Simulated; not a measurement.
# CH4BFO: molecular dynamics, part 2 of 2

Purpose: to follow the molecule's vibrations and see whether its bonds hold. The start is relaxed first. Runs: 150 steps of 1 fs under a Nosé-Hoover thermostat at 1500 K; 150 steps of 1 fs at constant energy, with velocities drawn for 1500 K. SMILES of the start: CB(O)F.

RKS PBE-D4/def2-SVP. Earlier steps stand in the parts before.

## (7) Run 2

150 steps of 1 fs at constant energy, with velocities drawn for 1500 K, from the relaxed start.

File input.yaml:

```yaml
crystal:
  periodic: [false, false, false]
  atoms:
    - { symbol: B, position_ang: [-0.023162, -0.190768, -0.170322] }
    - { symbol: F, position_ang: [0.102482, -0.239529, 1.178146] }
    - { symbol: O, position_ang: [1.10319, -0.34179, -0.921548] }
    - { symbol: H, position_ang: [1.890653, -0.472096, -0.359437] }
    - { symbol: C, position_ang: [-1.432431, 0.03137, -0.823785] }
    - { symbol: H, position_ang: [-2.126471, -0.781692, -0.523218] }
    - { symbol: H, position_ang: [-1.886629, 0.97375, -0.452239] }
    - { symbol: H, position_ang: [-1.390734, 0.068854, -1.928197] }
basis:
  gaussian: { orbitals: def2-SVP }
hamiltonian:
  xc: pbe
  dispersion: d4
md:
  timestep: 1.0
  n_steps: 150
  ensemble: nve
  temperature: 1500.0
  initial_velocities: maxwell_boltzmann
  seed: 881517
```

Started as:

```
dft run input.yaml --threads 1 --pin off --max-ram 2048MiB --backend cpu --events-out ev --progress --plain --runs-dir out
```

The program printed, shortened:

```text
Warning: RAYON_NUM_THREADS=1 ignored (pool sized by the plan → 1); use --threads N
[...]
Functional definition: PBE
[...]
835 factors; their error is unknown
[...]
mean field -6533.52840809 eV, -240.1027404125 hartree, gradient 2.3e-5 eV, S^2 0.000000; 0 other end points of the search recorded, 0 dependent functions left out
[...]
reference -6533.52843706 eV, -240.1027414772 hartree; 16, 16 occupied and 60, 60 virtual orbitals, 835 factors
md step     0: t =     0.00 fs  T =  1500.0 K  F+E_penalty+E_count = -6533.62627291 eV  E_kin = 1.163340 eV  conserved = -6532.46293292 eV  (25 SCF iters)
[...]
md step    19: t =    19.00 fs  T =   595.2 K  F+E_penalty+E_count = -6532.89262577 eV  E_kin = 0.461630 eV  conserved = -6532.43099611 eV  (28 SCF iters, 5 dispersion substeps)
[...]
md step    38: t =    38.00 fs  T =   884.1 K  F+E_penalty+E_count = -6533.11302176 eV  E_kin = 0.685708 eV  conserved = -6532.42731396 eV  (28 SCF iters, 5 dispersion substeps)
[...]
md step    57: t =    57.00 fs  T =   860.0 K  F+E_penalty+E_count = -6533.11888147 eV  E_kin = 0.666996 eV  conserved = -6532.45188534 eV  (28 SCF iters, 5 dispersion substeps)
[...]
md step    74: t =    74.00 fs  T =   467.2 K  F+E_penalty+E_count = -6532.78092106 eV  E_kin = 0.362334 eV  conserved = -6532.41858742 eV  (26 SCF iters, 5 dispersion substeps)
md step    75: t =    75.00 fs  T =   602.9 K  F+E_penalty+E_count = -6532.91500614 eV  E_kin = 0.467587 eV  conserved = -6532.44741961 eV  (28 SCF iters, 5 dispersion substeps)
```

## (8) More of the same log: dynamics from the start

The log, continued, shortened:

```text
md step    76: t =    76.00 fs  T =   673.5 K  F+E_penalty+E_count = -6532.97088932 eV  E_kin = 0.522313 eV  conserved = -6532.44857622 eV  (28 SCF iters, 5 dispersion substeps)
[...]
md step    94: t =    94.00 fs  T =   938.3 K  F+E_penalty+E_count = -6533.17678720 eV  E_kin = 0.727703 eV  conserved = -6532.44908400 eV  (27 SCF iters, 5 dispersion substeps)
[...]
md step   112: t =   112.00 fs  T =   999.3 K  F+E_penalty+E_count = -6533.22488547 eV  E_kin = 0.775021 eV  conserved = -6532.44986411 eV  (26 SCF iters, 5 dispersion substeps)
[...]
md step   130: t =   130.00 fs  T =   855.1 K  F+E_penalty+E_count = -6533.11161105 eV  E_kin = 0.663217 eV  conserved = -6532.44839363 eV  (28 SCF iters, 5 dispersion substeps)
[...]
Total energy: -6533.05475521 eV, -240.0853339904 hartree
Atom 0 at    -0.004443    -0.186706    -0.161814 Å, force    -0.696730     0.107656    -0.994634 eV/Å
Atom 1 at     0.064353    -0.418449     1.137443 Å, force     0.263827    -0.295616     1.357130 eV/Å
Atom 2 at     1.112189    -0.140743    -0.907196 Å, force     3.512482    -1.623683     1.145688 eV/Å
Atom 3 at     1.954932    -0.555249    -0.373684 Å, force    -2.688577     1.558476    -1.585292 eV/Å
Atom 4 at    -1.413153     0.063697    -0.806028 Å, force     0.389285    -3.328306    -1.019010 eV/Å
Atom 5 at    -1.676018     1.046284    -0.538477 Å, force    -0.865337     2.166262    -0.342659 eV/Å
Atom 6 at    -1.537275    -0.370624    -1.874196 Å, force     0.304900     1.473543     1.080841 eV/Å
Atom 7 at    -2.109461    -0.579159    -0.240210 Å, force    -0.219850    -0.058333     0.357938 eV/Å
Dipole moment:     0.159319    -0.107649     0.033604 e Å
```

It took 3.2 min on 1 thread of AMD EPYC 7R43 (Zen 3), shared host; peak memory 0.14 GiB.

## (9) The trajectory

The trajectory, every 8 steps (energies from step 0):

```csv
time (fs),T (K),potential energy change (meV/atom),total energy change (meV/atom)
0.0,1500,0.0,0.00
8.0,535,97.5,3.87
16.0,676,83.3,3.44
24.0,768,75.4,4.40
32.0,581,92.3,3.20
40.0,925,58.1,2.33
48.0,1031,46.4,1.00
56.0,654,86.7,4.65
64.0,754,75.3,3.03
72.0,839,65.5,1.36
80.0,760,74.6,2.91
88.0,714,80.2,3.93
96.0,611,90.3,4.11
104.0,853,66.1,3.40
112.0,999,50.2,1.63
120.0,706,79.0,1.98
128.0,542,97.7,4.81
136.0,880,62.1,2.07
144.0,815,68.0,1.59
150.0,806,71.4,4.15
```

time (fs), T (K) and a bar:
```
      0.0       1500 ##############################
      7.0        458 
     13.0        845 ###########
     20.0        628 #####
     26.0        883 ############
     33.0        566 ###
     39.0        961 ##############
     46.0        884 ############
     52.0        528 ##
     59.0        831 ###########
     65.0        675 ######
     72.0        839 ###########
     78.0        466 
     85.0        966 ###############
     91.0        711 #######
     98.0        675 ######
    104.0        853 ###########
    111.0       1000 ################
    117.0        825 ###########
    124.0        600 ####
    130.0        855 ###########
    137.0        682 ######
    143.0        717 #######
    150.0        806 ##########
```

Maxima of the velocity power spectrum (cm⁻¹, relative height; resolution about 440 cm⁻¹): 440 (78), 780 (100), 1330 (68), 3060 (66), 3720 (76).

## (10) Snapshots as a file

Extended XYZ, with forces in eV/Å:

```xyz
8
time_fs=19.0 T=595 dE=0.7336
B     0.013   -0.192   -0.216    0.055   -0.838    0.565
F     0.006   -0.257    1.152    1.026    0.161   -0.219
O     1.168   -0.335   -0.948   -3.905   -0.040   -1.752
H     1.905   -0.215   -0.431    3.487    0.283    2.332
C    -1.417    0.029   -0.748    0.525    1.207   -1.393
H    -2.103   -0.517   -0.140   -0.905   -0.545    1.137
H    -1.492    1.177   -0.400   -0.520   -1.823   -1.501
H    -1.617   -0.393   -1.803    0.238    1.593    0.831
8
time_fs=38.0 T=884 dE=0.5133
B     0.013   -0.255   -0.197   -1.237    1.013    0.056
F     0.069   -0.277    1.167    0.365   -0.323   -0.471
O     1.188   -0.281   -0.915   -5.256    1.085   -2.713
H     1.890   -0.529   -0.424    4.335   -1.333    3.035
C    -1.497    0.058   -0.799    0.747   -1.495   -0.469
H    -2.320   -0.167   -0.095    0.254   -0.329    0.478
H    -1.630    1.145   -0.919    0.225    0.275   -0.627
H    -1.785   -0.558   -1.731    0.568    1.108    0.711
8
time_fs=56.0 T=654 dE=0.6933
B    -0.077   -0.120   -0.151    0.672   -0.680    0.259
F     0.168   -0.338    1.148   -0.815    0.219    1.318
O     1.039   -0.273   -0.866   -1.965    1.200   -4.313
H     1.636   -0.484   -0.230    4.043   -1.183    3.079
C    -1.399    0.030   -0.847   -2.569    1.637    1.296
H    -2.305    0.040   -0.124    1.000   -0.207   -1.261
H    -1.434    0.919   -1.495    0.030    0.830    0.358
H    -1.446   -0.650   -1.663   -0.396   -1.816   -0.735
8
time_fs=75.0 T=603 dE=0.7113
B    -0.043   -0.156   -0.090    0.924   -0.221   -0.797
F     0.153   -0.368    1.281   -0.561    0.449   -1.959
O     1.066   -0.248   -0.959   -4.130    0.510   -0.078
H     1.955   -0.305   -0.713    2.470   -0.299    1.355
C    -1.470    0.071   -0.921    1.815    0.172   -0.505
H    -2.358    0.261   -0.248    0.454    0.003   -0.872
H    -1.279    0.805   -1.857   -0.573   -0.934    2.229
H    -1.541   -0.900   -1.501   -0.400    0.320    0.629
8
time_fs=94.0 T=938 dE=0.4495
B    -0.029   -0.243   -0.122    0.435    0.389   -1.708
F     0.075   -0.337    1.178    0.719   -0.455    1.782
O     1.048   -0.185   -0.969    1.428   -0.851    1.867
H     1.806   -0.422   -0.357   -0.154    0.354   -0.981
C    -1.340    0.015   -0.800   -1.111   -0.642   -2.268
H    -2.007    0.529   -0.165   -1.297    1.099    1.157
H    -1.046    0.684   -1.662   -0.703   -0.570    0.191
H    -1.923   -0.903   -1.135    0.683    0.677   -0.040
8
time_fs=112.0 T=999 dE=0.4014
B     0.008   -0.230   -0.217   -0.875    0.963    0.757
F     0.072   -0.356    1.145   -0.042   -0.234   -0.442
O     1.184   -0.207   -0.887    0.720   -0.080   -0.328
H     2.037   -0.275   -0.372   -1.272   -0.019   -0.282
C    -1.494    0.040   -0.808    0.173    0.341    3.131
H    -2.084    0.767   -0.103    1.153   -0.982   -0.360
H    -1.683    0.547   -1.716    0.195    0.214   -2.074
H    -2.094   -0.880   -0.682   -0.053   -0.205   -0.403
8
time_fs=131.0 T=716 dE=0.6381
B    -0.013   -0.106   -0.266   -0.072   -1.222    1.863
F     0.075   -0.402    1.098   -0.122    0.487   -0.539
O     1.220   -0.216   -0.865    0.844    0.212    1.655
H     1.883   -0.355   -0.054   -1.710    0.294   -2.267
C    -1.541    0.038   -0.742    1.422    2.036   -1.264
H    -1.959    1.061   -0.265    0.499   -2.157   -1.066
H    -1.542    0.032   -1.897   -0.448    0.347    1.311
H    -2.047   -0.871   -0.392   -0.414    0.003    0.306
8
time_fs=150.0 T=806 dE=0.5715
B    -0.004   -0.187   -0.162   -0.697    0.108   -0.995
F     0.064   -0.418    1.137    0.264   -0.296    1.357
O     1.112   -0.141   -0.907    3.513   -1.624    1.146
H     1.955   -0.555   -0.374   -2.689    1.558   -1.585
C    -1.413    0.064   -0.806    0.389   -3.328   -1.019
H    -1.676    1.046   -0.538   -0.865    2.166   -0.343
H    -1.537   -0.371   -1.874    0.305    1.474    1.081
H    -2.110   -0.579   -0.240   -0.220   -0.058    0.358
```

Reading of run 2. The temperature starts at 1500 K and averages 764 K in the second half, where it ranges from 466 to 1096 K; a mean near half the start is what vibrations about a minimum give, since they share energy equally between motion and strain. The total energy strays from its start by at most 5.97 meV/atom, 8.0 % of the mean kinetic energy, which is poor: the step of 1 fs is too long for the fastest motion. The bonds all hold.

## (11) Outcome

This closing draws on all 2 parts.

```
                                     quantity                                     value
                      relaxation of the start                  10 moves, 0.628 eV lower
                                run 1: length                         150 steps of 1 fs
      run 1: temperature, first and last step                           1500 and 1155 K
              run 1: temperature, second half           mean 1052 K, from 410 to 1795 K
         run 1: potential energy, second half  +101 meV/atom from this run's first step
run 1: largest change of the conserved energy                             6.54 meV/atom
                run 1: bonds formed or broken                                         0
                                run 2: length                         150 steps of 1 fs
      run 2: temperature, first and last step                            1500 and 806 K
              run 2: temperature, second half            mean 764 K, from 466 to 1096 K
         run 2: potential energy, second half   +74 meV/atom from this run's first step
    run 2: largest change of the total energy                             5.97 meV/atom
                run 2: bonds formed or broken                                         0
```

**Reading.** Mean temperatures of the second halves: 1052 K, 764 K. No bond formed or broke in any run. Averages from a run of 150 fs with 8 atoms are rough. The nuclei move classically, without zero-point motion, which matters most for hydrogen.
